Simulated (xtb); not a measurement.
# CH6AsGaO2 (SMILES O[C](O)([GaH2])[AsH2]) at GFN0-xTB

What is the vertical singlet–triplet gap of CH6AsGaO2 at GFN0-xTB? 

The calculation is run with xtb 6.7.1.

17 further runs of the same task are left out: 17 set aside as unsound or not needed.

### 1 The structure to begin with

The species is CH6AsGaO2 (11 atoms), meant as a singlet with charge 0. SMILES: `O[C](O)([GaH2])[AsH2]`. The shape comes from GFN2-xTB, which is rough for such elements, and wasn't checked as a minimum. This is one conformer, not always the lowest.

Bond lengths: O1–C2 1.452 Å, C2–O3 1.454 Å, C2–Ga4 2.009 Å, C2–As5 2.006 Å, O1–H6 0.973 Å, O3–H7 0.965 Å, Ga4–H8 1.561 Å, Ga4–H9 1.564 Å, As5–H10 1.514 Å, As5–H11 1.498 Å. Some angles: O1–C2–O3 103.2°, O1–C2–Ga4 74.6°, O1–C2–As5 110.8°, O3–C2–Ga4 95.3°, O3–C2–As5 108.2°, Ga4–C2–As5 153.4°, C2–O1–H6 109.3°, C2–O3–H7 108.1°, C2–Ga4–H8 121.9°, C2–Ga4–H9 111.7°.

### 2 Energy and forces at GFN0-xTB

input.inp reads:

```
$chrg 0
$spin 0
$end
```

start.xyz reads:

```xyz
11

O     -0.92804000     0.61078000    -0.18789000
C      0.29643000    -0.15669000    -0.04983000
O      1.02951000     0.57116000     0.97379000
Ga    -1.00923000    -1.00128000     1.22147000
As     1.36741000    -0.10029000    -1.74458000
H     -0.70623000     1.53602000    -0.38945000
H      1.75012000     0.00838000     1.28302000
H     -2.43503000    -1.44503000     0.76530000
H     -0.56234000    -0.82794000     2.70982000
H      0.99825000     1.34415000    -2.00867000
H      0.19915000    -0.53926000    -2.57299000
```

Run with:

```bash
$ xtb start.xyz -I input.inp --json --grad --gfn0 > run.log 2> xtb.err
```

Standard output:

```text
* xtb version 6.7.1
[...]
[WARNING] Please study the warnings concerning your input carefully
-1- prog_main_parseArguments: The use of '--gfn0' is discouraged, please use '--gfn 0' next time
########################################################################
[...]
          :  # basis functions                  44          :
[...]
          :  # electrons                        30          :
[...]
 Zeroth order Hamiltonian       ...        0 min,  0.000 sec (  9.525%)
[...]
         ::                     SUMMARY                     ::
         :::::::::::::::::::::::::::::::::::::::::::::::::::::
         :: total energy             -15.614773440636 Eh    ::
         :: gradient norm              0.044550889547 Eh/a0 ::
         :: HOMO-LUMO gap              3.687435966701 eV    ::
         ::.................................................::
         :: H0 energy                -15.589713937918 Eh    ::
         :: repulsion energy           0.069386055508 Eh    ::
         :: electrostat energy        -0.068217972462 Eh    ::
         :: -> Gsolv                   0.000000000000 Eh    ::
         ::    -> Gsasa                0.000000000000 Eh    ::
         ::    -> Gshift               0.000000000000 Eh    ::
         :: dispersion energy         -0.003155811406 Eh    ::
         :: short-range corr.         -0.023071774358 Eh    ::
         :: add. restraining           0.000000000000 Eh    ::
         :: total charge              -0.000000000000 e     ::
         :::::::::::::::::::::::::::::::::::::::::::::::::::::
[...]
        15        2.0000           -0.3740668             -10.1789 (HOMO)
        16                         -0.2385560              -6.4914 (LUMO)
[...]
     #   Z          covCN         q      C6AA      α(0)
     1   8 O        2.274    -0.448    21.559     6.285
     2   6 C        3.463     0.179    21.562     7.021
     3   8 O        1.763    -0.558    23.958     6.623
     4  31 Ga       3.372     0.486   241.005    33.996
     5  33 As       2.888    -0.085   239.419    28.115
     6   1 H        0.804     0.229     0.978     1.554
     7   1 H        0.805     0.243     0.922     1.508
     8   1 H        0.903    -0.064     4.473     3.309
     9   1 H        0.902    -0.056     4.253     3.226
    10   1 H        0.970     0.047     2.357     2.399
    11   1 H        0.972     0.028     2.607     2.523
[...]
     #   Z sym  total        # sym  WBO       # sym  WBO       # sym  WBO
 ---------------------------------------------------------------------------
     1   8 O    2.364 --     2 C    0.990     6 H    0.974     4 Ga   0.259
     2   6 C    3.589 --     5 As   1.029     1 O    0.990     3 O    0.959
                             4 Ga   0.570
     3   8 O    2.154 --     7 H    0.974     2 C    0.959
     4  31 Ga   2.622 --     9 H    0.847     8 H    0.841     2 C    0.570
                             1 O    0.259
     5  33 As   3.130 --     2 C    1.029    11 H    0.966    10 H    0.961
     6   1 H    0.991 --     1 O    0.974
     7   1 H    0.985 --     3 O    0.974
     8   1 H    0.878 --     4 Ga   0.841
     9   1 H    0.879 --     4 Ga   0.847
    10   1 H    0.971 --     5 As   0.961
    11   1 H    0.975 --     5 As   0.966
[...]
          | TOTAL ENERGY              -15.614773440636 Eh   |
          | GRADIENT NORM               0.044550889547 Eh/α |
          | HOMO-LUMO GAP               3.687435966701 eV   |
           -------------------------------------------------
[...]
```

Standard error:

```text
normal termination of xtb
```

It took 0.03 s on 1 thread of Intel Xeon Platinum 8488C (Sapphire Rapids), shared host.

### 3 The triplet

geom.xyz reads:

```xyz
11

O     -0.92804000     0.61078000    -0.18789000
C      0.29643000    -0.15669000    -0.04983000
O      1.02951000     0.57116000     0.97379000
Ga    -1.00923000    -1.00128000     1.22147000
As     1.36741000    -0.10029000    -1.74458000
H     -0.70623000     1.53602000    -0.38945000
H      1.75012000     0.00838000     1.28302000
H     -2.43503000    -1.44503000     0.76530000
H     -0.56234000    -0.82794000     2.70982000
H      0.99825000     1.34415000    -2.00867000
H      0.19915000    -0.53926000    -2.57299000
```

Run with:

```bash
$ xtb geom.xyz --gfn0 --json --grad --uhf 2 > run.log 2> xtb.err
```

Standard output, shortened:

```text
* xtb version 6.7.1
[...]
[WARNING] Please study the warnings concerning your input carefully
-1- prog_main_parseArguments: The use of '--gfn0' is discouraged, please use '--gfn 0' next time
########################################################################
[...]
          :  # basis functions                  44          :
[...]
          :  # electrons                        30          :
[...]
 Zeroth order Hamiltonian       ...        0 min,  0.000 sec (  9.908%)
[...]
         ::                     SUMMARY                     ::
         :::::::::::::::::::::::::::::::::::::::::::::::::::::
         :: total energy             -15.479267519541 Eh    ::
         :: gradient norm              0.119878864865 Eh/a0 ::
         :: HOMO-LUMO gap              0.308566662019 eV    ::
         ::.................................................::
         :: H0 energy                -15.454208016823 Eh    ::
         :: repulsion energy           0.069386055508 Eh    ::
         :: electrostat energy        -0.068217972462 Eh    ::
         :: -> Gsolv                   0.000000000000 Eh    ::
         ::    -> Gsasa                0.000000000000 Eh    ::
         ::    -> Gshift               0.000000000000 Eh    ::
         :: dispersion energy         -0.003155811406 Eh    ::
         :: short-range corr.         -0.023071774358 Eh    ::
         :: add. restraining           0.000000000000 Eh    ::
         :: total charge              -0.000000000000 e     ::
         :::::::::::::::::::::::::::::::::::::::::::::::::::::
[...]
        16        0.9974           -0.2385560              -6.4914 (HOMO)
        17        0.0026           -0.2272164              -6.1829 (LUMO)
[...]
          | TOTAL ENERGY              -15.479267519541 Eh   |
          | GRADIENT NORM               0.119878864865 Eh/α |
          | HOMO-LUMO GAP               0.308566662019 eV   |
           -------------------------------------------------
[...]
```

Standard error:

```text
normal termination of xtb
```

Wall time 0.029 s (1 thread of Intel Xeon Platinum 8488C (Sapphire Rapids), shared host).

### 4 What came out

At GFN0-xTB:

| quantity | value |
| --- | --- |
| singlet: total energy | -15.61477 Eh |
| singlet: dipole moment | 1.34 D |
| singlet: HOMO energy | -10.18 eV |
| singlet: LUMO energy | -6.49 eV |
| singlet: HOMO–LUMO gap | 3.69 eV |
| singlet: dispersion energy | -8.29 kJ/mol |
| singlet: largest force on an atom | 1.258 eV/Å |
| singlet: mean polarisability (D4 model) | 96.6 bohr³ |
| triplet: total energy | -15.47927 Eh |
| triplet: dipole moment | 5.39 D |
| triplet: HOMO energy (partly filled) | -6.49 eV |
| triplet: LUMO energy | -6.18 eV |
| triplet: dispersion energy | -8.29 kJ/mol |
| triplet: largest force on an atom | 3.935 eV/Å |
| triplet: mean polarisability (D4 model) | 96.6 bohr³ |
| vertical energy of the triplet above the singlet | 3.687 eV |

In words: The method runs without spin polarisation, so open shells lack the exchange term that lowers high spin: such gaps come out too high and can have the wrong sign. The largest force (singlet) is 1.26 eV/Å: the shape isn't a stationary point for this species at this level. At this shape the triplet lies 3.69 eV (85 kcal/mol) above the singlet.
